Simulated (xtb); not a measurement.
# Si2N2H6S (SMILES S[SiH]1N[SiH2]N1): GFN2-xTB

Aim: the solvation energy at fixed shape (ALPB, woctanol) of Si2N2H6S at GFN2-xTB, from 2 runs. 

Program for the calculation: xtb 6.7.1 later snapshot.

1 further run of the same task is left out (set aside as unsound or not needed).

## (1) Starting point

Si2N2H6S: 11 atoms, total charge 0, spin state singlet. As SMILES, `S[SiH]1N[SiH2]N1`. The coordinates come from a GFN2-xTB relaxation. This is one conformer, not always the lowest.

Bond lengths: S1–Si2 2.144 Å, Si2–N3 1.727 Å, N3–Si4 1.742 Å, Si2–N5 1.732 Å, Si4–N5 1.744 Å, S1–H6 1.324 Å, Si2–H7 1.455 Å, N3–H8 1.002 Å, Si4–H9 1.456 Å, Si4–H10 1.457 Å, N5–H11 1.002 Å. Some angles: S1–Si2–N3 113.2°, S1–Si2–N5 116.2°, N3–Si2–N5 83.9°, Si2–N3–Si4 96.6°, N3–Si4–N5 83.1°, Si2–N5–Si4 96.3°, S1–Si2–H7 109.1°, N3–Si2–H7 116.8°, N5–Si2–H7 115.9°, Si2–S1–H6 95.2°.

## (2) The charge distribution at GFN2-xTB

Contents of coord:

```
$coord
     -2.377067594906      1.686164826481      4.176181351855  s
      0.026191604087      1.600503541252      0.916365992354  si
      2.084802552471     -0.932164102755      0.900265525772  n
      0.920712362440     -2.346964257740     -1.834716197138  si
     -1.209046774536      0.167505323687     -1.755574467039  n
     -3.890568145380      3.472069397820      3.292828874899  h
      1.125596468872      4.092145231093      0.542615959425  h
      3.435786656227     -1.452481293910      2.119819177560  h
     -0.260612129847     -4.802228719683     -1.449325451282  h
      2.695845494869     -2.197373537715     -3.934674353128  h
     -2.551640494298      0.712804694209     -2.973805310540  h
$end
```

Command:

```
$ xtb coord --gfn 2 --esp > xtb.out 2> xtb.err
```

Output:

```text
* xtb version 6.7.1
[...]
          :  # basis functions                  44          :
[...]
          :  # electrons                        30          :
[...]
          :  Hamiltonian                  GFN2-xTB          :
[...]
          :  net charge                          0          :
          :  unpaired electrons                  0          :
[...]
   *** convergence criteria satisfied after 15 iterations ***
[...]
         ::                     SUMMARY                     ::
         :::::::::::::::::::::::::::::::::::::::::::::::::::::
         :: total energy             -15.695421120026 Eh    ::
         :: gradient norm              0.000669304243 Eh/a0 ::
         :: HOMO-LUMO gap              4.113453838698 eV    ::
         ::.................................................::
         :: SCC energy               -15.841729061771 Eh    ::
         :: -> isotropic ES            0.065498763513 Eh    ::
         :: -> anisotropic ES          0.004394970492 Eh    ::
         :: -> anisotropic XC          0.000547874173 Eh    ::
         :: -> dispersion             -0.009021926335 Eh    ::
         :: repulsion energy           0.146307941745 Eh    ::
         :: add. restraining           0.000000000000 Eh    ::
         :: total charge              -0.000000000000 e     ::
         :::::::::::::::::::::::::::::::::::::::::::::::::::::
[...]
        15        2.0000           -0.3715525             -10.1105 (HOMO)
        16                         -0.2203858              -5.9970 (LUMO)
[...]
     #   Z          covCN         q      C6AA      α(0)
     1  16          1.799    -0.390   158.213    21.171
     2  14          4.180     0.579    94.767    18.614
     3   7          2.509    -0.454    31.971     8.397
     4  14          4.223     0.537    95.777    18.713
     5   7          2.509    -0.455    31.994     8.400
     6   1          0.923     0.149     1.399     1.850
     7   1          0.921    -0.071     4.658     3.375
     8   1          0.861     0.138     1.487     1.910
     9   1          0.920    -0.076     4.787     3.422
    10   1          0.920    -0.093     5.309     3.603
    11   1          0.861     0.135     1.505     1.922
[...]
molecular dipole:
                 x           y           z       tot (Debye)
 q only:        0.278       0.046      -0.876
   full:        0.354       0.137      -1.120       3.006
molecular quadrupole (traceless):
[...]
          | TOTAL ENERGY              -15.695421120026 Eh   |
          | GRADIENT NORM               0.000669304243 Eh/α |
          | HOMO-LUMO GAP               4.113453838698 eV   |
           -------------------------------------------------
[...]
```

Standard error:

```text
normal termination of xtb
```

Run time: 1.2 s. Hardware: 1 thread of Arm Neoverse V2, shared host.

Atomic charges (e):

```tsv
atom	Mulliken
S1	-0.390
Si2	+0.579
N3	-0.454
Si4	+0.537
N5	-0.455
H6	+0.149
H7	-0.071
H8	+0.138
H9	-0.076
H10	-0.093
H11	+0.135
```

## (3) Energy and one-electron properties at GFN2-xTB (ALPB woctanol)

coord is that of step 2.

Command:

```
$ xtb coord --alpb woctanol --esp | tee coord.out
```

Output:

```text
* xtb version 6.7.1
[...]
      * Solvation model:               ALPB
        Solvent                        woctanol
[...]
        Solvent mass                       1.3023E+02 g/mol
[...]
          :  # basis functions                  44          :
[...]
          :  # electrons                        30          :
[...]
          :  Hamiltonian                  GFN2-xTB          :
[...]
          :  net charge                          0          :
          :  unpaired electrons                  0          :
[...]
   *** convergence criteria satisfied after 14 iterations ***
[...]
         ::                     SUMMARY                     ::
         :::::::::::::::::::::::::::::::::::::::::::::::::::::
         :: total energy             -15.704328726751 Eh    ::
         :: w/o Gsasa/hb/shift       -15.696163728572 Eh    ::
         :: gradient norm              0.005638340871 Eh/a0 ::
         :: HOMO-LUMO gap              4.123776040791 eV    ::
         ::.................................................::
         :: SCC energy               -15.850636668497 Eh    ::
         :: -> isotropic ES            0.070640432270 Eh    ::
         :: -> anisotropic ES          0.004701710094 Eh    ::
         :: -> anisotropic XC          0.000284687011 Eh    ::
         :: -> dispersion             -0.009012569134 Eh    ::
         :: -> Gsolv                  -0.009849295419 Eh    ::
         ::    -> Gelec               -0.001684297239 Eh    ::
         ::    -> Gsasa               -0.006366224213 Eh    ::
         ::    -> Ghb                 -0.004310879448 Eh    ::
         ::    -> Gshift               0.002512105481 Eh    ::
[...]
        15        2.0000           -0.3739070             -10.1745 (HOMO)
        16                         -0.2223610              -6.0508 (LUMO)
[...]
     #   Z          covCN         q      C6AA      α(0)
     1  16          1.799    -0.444   160.834    21.346
     2  14          4.180     0.585    94.623    18.600
     3   7          2.509    -0.474    32.583     8.477
     4  14          4.223     0.546    95.567    18.693
     5   7          2.509    -0.473    32.531     8.470
     6   1          0.923     0.182     1.196     1.711
     7   1          0.921    -0.075     4.757     3.411
     8   1          0.861     0.165     1.303     1.788
     9   1          0.920    -0.083     4.993     3.495
    10   1          0.920    -0.099     5.513     3.672
    11   1          0.861     0.170     1.273     1.767
[...]
molecular dipole:
                 x           y           z       tot (Debye)
 q only:        0.254       0.090      -1.008
   full:        0.347       0.155      -1.181       3.154
molecular quadrupole (traceless):
[...]
          | TOTAL ENERGY              -15.704328726751 Eh   |
          | GRADIENT NORM               0.005638340871 Eh/α |
          | HOMO-LUMO GAP               4.123776040791 eV   |
           -------------------------------------------------
[...]
```

Standard error:

```text
normal termination of xtb
```

It took 1.2 s on 1 thread of Arm Neoverse V2, shared host.

Atomic charges (e):

```tsv
atom	Mulliken
S1	-0.444
Si2	+0.585
N3	-0.474
Si4	+0.546
N5	-0.473
H6	+0.182
H7	-0.075
H8	+0.165
H9	-0.083
H10	-0.099
H11	+0.170
```

## (4) What came out

Level: GFN2-xTB.

| quantity | value |
| --- | --- |
| gas phase: total energy | -15.69542 Eh |
| gas phase: dipole moment | 3.01 D |
| gas phase: HOMO energy | -10.11 eV |
| gas phase: LUMO energy | -6.00 eV |
| gas phase: HOMO–LUMO gap | 4.11 eV |
| gas phase: dispersion energy | -23.69 kJ/mol |
| gas phase: mean polarisability (D4 model) | 91.4 bohr³ |
| ALPB, woctanol: total energy | -15.70433 Eh |
| ALPB, woctanol: dipole moment | 3.15 D |
| ALPB, woctanol: HOMO energy | -10.17 eV |
| ALPB, woctanol: LUMO energy | -6.05 eV |
| ALPB, woctanol: HOMO–LUMO gap | 4.12 eV |
| ALPB, woctanol: dispersion energy | -23.66 kJ/mol |
| ALPB, woctanol: solvent term in the energy | -25.9 kJ/mol |
| ALPB, woctanol: mean polarisability (D4 model) | 91.4 bohr³ |
| energy change from gas to solvent at fixed shape | -0.242 eV |

What this shows: The solvent model (ALPB, woctanol) lowers the energy by 0.24 eV (−5.6 kcal/mol) at the same shape. Mulliken charges (gas phase) run from -0.45 on N5 to +0.58 on Si2. Mulliken charges (ALPB, woctanol) run from -0.47 on N3 to +0.59 on Si2.
